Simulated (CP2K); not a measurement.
# singlet GaCl2O+: levels of theory compared

We compute a comparison of 3 runs (PBE0/TZV2P-MOLOPT-PBE0-GTH, PM6, GFN1-xTB) of singlet GaCl2O+. 

Program for the calculation: CP2K 2026.2.

6 further runs of the same task are left out: 6 that didn't finish.

### Step 1. Starting point

GaCl2O+: 4 atoms, total charge +1, spin state singlet. SMILES of the parent species: `[O][Ga]([Cl])[Cl]`. The coordinates come from a PBE0-D4/def2-TZVP relaxation. That shape belongs to the parent species and isn't relaxed for this state.

Bond lengths: O1–Ga2 1.794 Å, Ga2–Cl3 2.110 Å, Ga2–Cl4 2.110 Å. Angles: O1–Ga2–Cl3 118.5°, O1–Ga2–Cl4 118.5°, Cl3–Ga2–Cl4 123.0°.

### Step 2. A single-point energy at PBE0/TZV2P-MOLOPT-PBE0-GTH (core potential) (run 1)

molecule.inp

```
&GLOBAL
  PROJECT molecule
  RUN_TYPE ENERGY
  PRINT_LEVEL MEDIUM
&END GLOBAL
&FORCE_EVAL
  METHOD QS
  &DFT
    BASIS_SET_FILE_NAME BASIS_MOLOPT_UZH
    BASIS_SET_FILE_NAME BASIS_ADMM_UZH
    POTENTIAL_FILE_NAME POTENTIAL_UZH
    CHARGE 1
    MULTIPLICITY 1
    &QS
      METHOD GPW
      EPS_DEFAULT 1.0E-10
    &END QS
    &MGRID
      CUTOFF 400
      REL_CUTOFF 50
      NGRIDS 4
    &END MGRID
    &POISSON
      PERIODIC NONE
      POISSON_SOLVER WAVELET
    &END POISSON
    &SCF
      SCF_GUESS ATOMIC
      EPS_SCF 1.0E-06
      MAX_SCF 40
      &OT ON
        MINIMIZER DIIS
        PRECONDITIONER FULL_ALL
      &END OT
      &OUTER_SCF
        EPS_SCF 1.0E-06
        MAX_SCF 10
      &END OUTER_SCF
    &END SCF
    &XC
      &XC_FUNCTIONAL
        &PBE
          SCALE_X 0.75
          SCALE_C 1.0
        &END PBE
      &END XC_FUNCTIONAL
      &HF
        FRACTION 0.25
        &SCREENING
          EPS_SCHWARZ 1.0E-09
          SCREEN_ON_INITIAL_P F
        &END SCREENING
        &INTERACTION_POTENTIAL
          POTENTIAL_TYPE COULOMB
        &END INTERACTION_POTENTIAL
        &MEMORY
          MAX_MEMORY 1050
        &END MEMORY
      &END HF
    &END XC
    &AUXILIARY_DENSITY_MATRIX_METHOD
      ADMM_TYPE ADMMS
      EXCH_CORRECTION_FUNC PBEX
    &END AUXILIARY_DENSITY_MATRIX_METHOD
    &PRINT
      &MOMENTS
        PERIODIC F
        REFERENCE COM
        MAX_MOMENT 1
      &END MOMENTS
      &MO_CUBES
        NLUMO 3
        NHOMO -1
        WRITE_CUBE F
      &END MO_CUBES
      &HIRSHFELD OFF
      &END HIRSHFELD
    &END PRINT
  &END DFT
  &SUBSYS
    &CELL
      ABC [angstrom] 13 13 13
      PERIODIC NONE
    &END CELL
    &COORD
      UNIT bohr
      O      1.4103026     1.9949839     2.4795096
      Ga     0.0676522     0.0319364     0.0646286
      Cl     1.4369477    -3.6904461    -0.3418515
      Cl    -2.8096448     1.5491975    -2.2406483
    &END COORD
    &TOPOLOGY
      &CENTER_COORDINATES
      &END CENTER_COORDINATES
    &END TOPOLOGY
    &KIND O
      BASIS_SET ORB TZV2P-MOLOPT-PBE0-GTH-q6
      BASIS_SET AUX_FIT admm-tzp-q6
      POTENTIAL GTH-PBE0-q6
    &END KIND
    &KIND Ga
      BASIS_SET ORB TZV2P-MOLOPT-PBE0-GTH-q13
      BASIS_SET AUX_FIT admm-tzp-q13
      POTENTIAL GTH-PBE0-q13
    &END KIND
    &KIND Cl
      BASIS_SET ORB TZV2P-MOLOPT-PBE0-GTH-q7
      BASIS_SET AUX_FIT admm-tzp-q7
      POTENTIAL GTH-PBE0-q7
    &END KIND
  &END SUBSYS
&END FORCE_EVAL
```

The run is started by

```bash
OMP_NUM_THREADS=1 cp2k.psmp molecule.inp > molecule.out
```

Standard output:

```text
CP2K| version string:                                       CP2K version 2026.2
[...]
 GLOBAL| Method name                                                        CP2K
[...]
 GLOBAL| Run type                                                         ENERGY
[...]
 DFT| Spin restricted Kohn-Sham (RKS) calculation                            RKS
 DFT| Multiplicity                                                             1
[...]
 DFT| Charge                                                                   1
[...]
 FUNCTIONAL| PBE:
 QS| Method:                                                                 GPW
[...]
 QS| Density cutoff [a.u.]:                                                200.0
[...]
 QS| Relative density cutoff [a.u.]:                                        25.0
[...]
                             - Atoms:                                          4
[...]
                             - Spherical basis functions:                    128
[...]
 Number of electrons:                                                         32
[...]
     1 OT DIIS     0.15E+00   12.0     0.19567288      -118.3613629383 -1.18E+02
[...]
  *** SCF run converged in     9 steps ***
[...]
  Overlap energy of the core charge distribution:               0.00000003470531
  Self energy of the core charge distribution:               -205.67190341446982
  Core Hamiltonian energy:                                     55.10147331018795
  Hartree energy:                                              48.35258070082955
  Exchange-correlation energy:                                -14.67997365722175
  Hartree-Fock Exchange energy:                                -3.94630001880075
  Total energy:                                              -120.84412304476950
[...]
 HOMO - LUMO gap [eV] :    1.365281
 ENERGY| Total FORCE_EVAL ( QS ) energy [hartree]           -120.844123044769503
[...]
```

Wall time 18 min (1 thread of Intel Xeon 6975P-C (Granite Rapids), shared host); peak memory 1.8 GiB.

### Step 3. The energy at PM6 (run 2)

run.inp

```
&GLOBAL
  PROJECT_NAME run
  RUN_TYPE ENERGY
  PRINT_LEVEL MEDIUM
&END

&FORCE_EVAL
  METHOD Quickstep
  &DFT
    CHARGE 1
    MULTIPLICITY 1
    &QS
      METHOD PM6
      EPS_DEFAULT 1.0E-10
      &SE
        &COULOMB
          CUTOFF [angstrom] 50
          RC_RANGE [angstrom] 0
        &END
        &EXCHANGE
          CUTOFF [angstrom] 50
          RC_RANGE [angstrom] 0
        &END
      &END
    &END
    &POISSON
      PERIODIC NONE
      POISSON_SOLVER ANALYTIC
    &END
    &SCF
      SCF_GUESS ATOMIC
      EPS_SCF 1.0E-07
      MAX_SCF 40
      &OT ON
        MINIMIZER CG
        PRECONDITIONER FULL_SINGLE_INVERSE
      &END
      &OUTER_SCF
        EPS_SCF 1.0E-07
        MAX_SCF 10
      &END
    &END
    &PRINT
      &MOMENTS
        PERIODIC F
        REFERENCE COM
        MAX_MOMENT 1
      &END
      &MO_CUBES
        NLUMO 3
        NHOMO -1
        WRITE_CUBE F
      &END
      &HIRSHFELD OFF
      &END
    &END
  &END
  &SUBSYS
    &CELL
      ABC [angstrom] 12.2 13 12.5
      PERIODIC NONE
    &END
    &COORD
      UNIT bohr
      O      1.4103026     1.9949839     2.4795096
      Ga     0.0676522     0.0319364     0.0646286
      Cl     1.4369477    -3.6904461    -0.3418515
      Cl    -2.8096448     1.5491975    -2.2406483
    &END
    &TOPOLOGY
      &CENTER_COORDINATES
      &END
    &END
  &END
&END
```

The run is started by

```bash
OMP_NUM_THREADS=1 cp2k.psmp -i run.inp -o run.out
```

Standard output:

```text
CP2K| version string:                                       CP2K version 2026.2
[...]
 GLOBAL| Method name                                                        CP2K
[...]
 GLOBAL| Run type                                                         ENERGY
[...]
                             - Atoms:                                          4
[...]
                             - Spherical basis functions:                     26
[...]
 Number of electrons:                                                         22
[...]
     1 OT CG       0.80E-01    0.0     0.28532705       -29.1678208390 -2.92E+01
[...]
    11 OT CG       0.28E+00    0.0     0.00000009       -31.1086486369 -4.48E-13
  *** SCF run converged in    11 steps ***
  Core-core repulsion energy [eV]:                            886.49655082311642
  Core Hamiltonian energy [eV]:                             -1305.89137659471862
  Two-electron integral energy [eV]:                         -854.22910709358405
  Electronic energy [eV]:                                   -1733.00593014151059
  Total energy [eV]:                                         -846.50937931839428
  Atomic reference energy [eV]:                               858.06557323692152
  Heat of formation [kcal/mol]:                               266.49218372702586
[...]
 SE_DIPOLE| Moment [Debye]         -0.24685915      -0.36115865      -0.44410797
 SE_DIPOLE| Derivative [a.u.]       0.00000000       0.00000000       0.00000000
 *** WARNING in qs_scf_post_se.F:140 :: Printing of MO cube files not ***
 *** implemented for Semi-Empirical method.                           ***
 ENERGY| Total FORCE_EVAL ( QS ) energy [hartree]            -31.108648636935705
[...]
```

It took 1.8 s on 1 thread of Intel Xeon 6975P-C (Granite Rapids), shared host; peak memory 0.19 GiB.

### Step 4. A single-point energy at GFN1-xTB (run 3)

calc.inp

```
&GLOBAL
  PROJECT_NAME calc
  RUN_TYPE ENERGY
  PRINT_LEVEL MEDIUM
&END GLOBAL
&FORCE_EVAL
  METHOD Quickstep
  &DFT
    CHARGE 1
    # Quickstep
    &QS
      METHOD XTB
      EPS_DEFAULT 1.0E-10
      &XTB
        GFN_TYPE 1
        CHECK_ATOMIC_CHARGES F
      &END XTB
    &END QS
    # cluster boundary conditions
    &POISSON
      PERIODIC NONE
      POISSON_SOLVER ANALYTIC
    &END POISSON
    # self-consistent field
    &SCF
      SCF_GUESS ATOMIC
      EPS_SCF 1.0E-06
      MAX_SCF 40
      &OT
        MINIMIZER CG
        PRECONDITIONER FULL_SINGLE_INVERSE
      &END OT
      &OUTER_SCF
        EPS_SCF 1.0E-06
        MAX_SCF 10
      &END OUTER_SCF
    &END SCF
    &PRINT
      &MOMENTS
        PERIODIC F
        REFERENCE COM
        MAX_MOMENT 1
      &END MOMENTS
      &MO_CUBES
        NLUMO 3
        NHOMO -1
        WRITE_CUBE F
      &END MO_CUBES
      &HIRSHFELD OFF
      &END HIRSHFELD
    &END PRINT
  &END DFT
  &SUBSYS
    &CELL
      ABC 18.2 19 18.5
      PERIODIC NONE
    &END CELL
    &COORD
      O      0.746300     1.055700     1.312100
      Ga     0.035800     0.016900     0.034200
      Cl     0.760400    -1.952900    -0.180900
      Cl    -1.486800     0.819800    -1.185700
    &END COORD
    &TOPOLOGY
      &CENTER_COORDINATES
      &END CENTER_COORDINATES
    &END TOPOLOGY
  &END SUBSYS
&END FORCE_EVAL
```

The run is started by

```bash
OMP_NUM_THREADS=1 cp2k.psmp calc.inp > calc.out
```

Standard output:

```text
CP2K| version string:                                       CP2K version 2026.2
[...]
 GLOBAL| Method name                                                        CP2K
[...]
 GLOBAL| Run type                                                         ENERGY
[...]
                             - Atoms:                                          4
[...]
                             - Spherical basis functions:                     31
[...]
 Number of electrons:                                                         22
[...]
     1 OT CG       0.80E-01    0.0     0.12530881       -13.4708697806 -1.35E+01
[...]
    39 OT CG       0.87E-01    0.0     0.00000092       -13.9650778315 -1.81E-11
  *** SCF run converged in    39 steps ***
[...]
 TB_DIPOLE| Moment [Debye]         -1.82664788      -2.67111927      -3.28542882
 TB_DIPOLE| Derivative [a.u.]       0.00000000       0.00000000       0.00000000
[...]
 ENERGY| Total FORCE_EVAL ( QS ) energy [hartree]            -13.965077831517277
[...]
```

Run time: 1.4 s. Hardware: 1 thread of Intel Xeon 6975P-C (Granite Rapids), shared host; peak memory 0.2 GiB.

### Step 5. All runs side by side

```csv
run,level,core potential,scheme,energy (Eh),HOMO energy (eV),wall time
1,PBE0/TZV2P-MOLOPT-PBE0-GTH (core potential),GTH-PBE0,GPW,-120.844123,-15.89,18 min
2,PM6,–,–,-31.108649,–,1.8 s
3,GFN1-xTB,–,–,-13.965078,-18.70,1.4 s
```

### Step 6. Results

| quantity | value |
| --- | --- |
| run 3: total energy | -13.96508 Eh |
| run 3: HOMO energy | -18.70 eV |
| run 3: dispersion energy | -3.54 kJ/mol |

**Reading.** Force-field and semi-empirical energies have zeros of their own, so their totals don't compare. All runs together took 18 min, the longest 18 min.
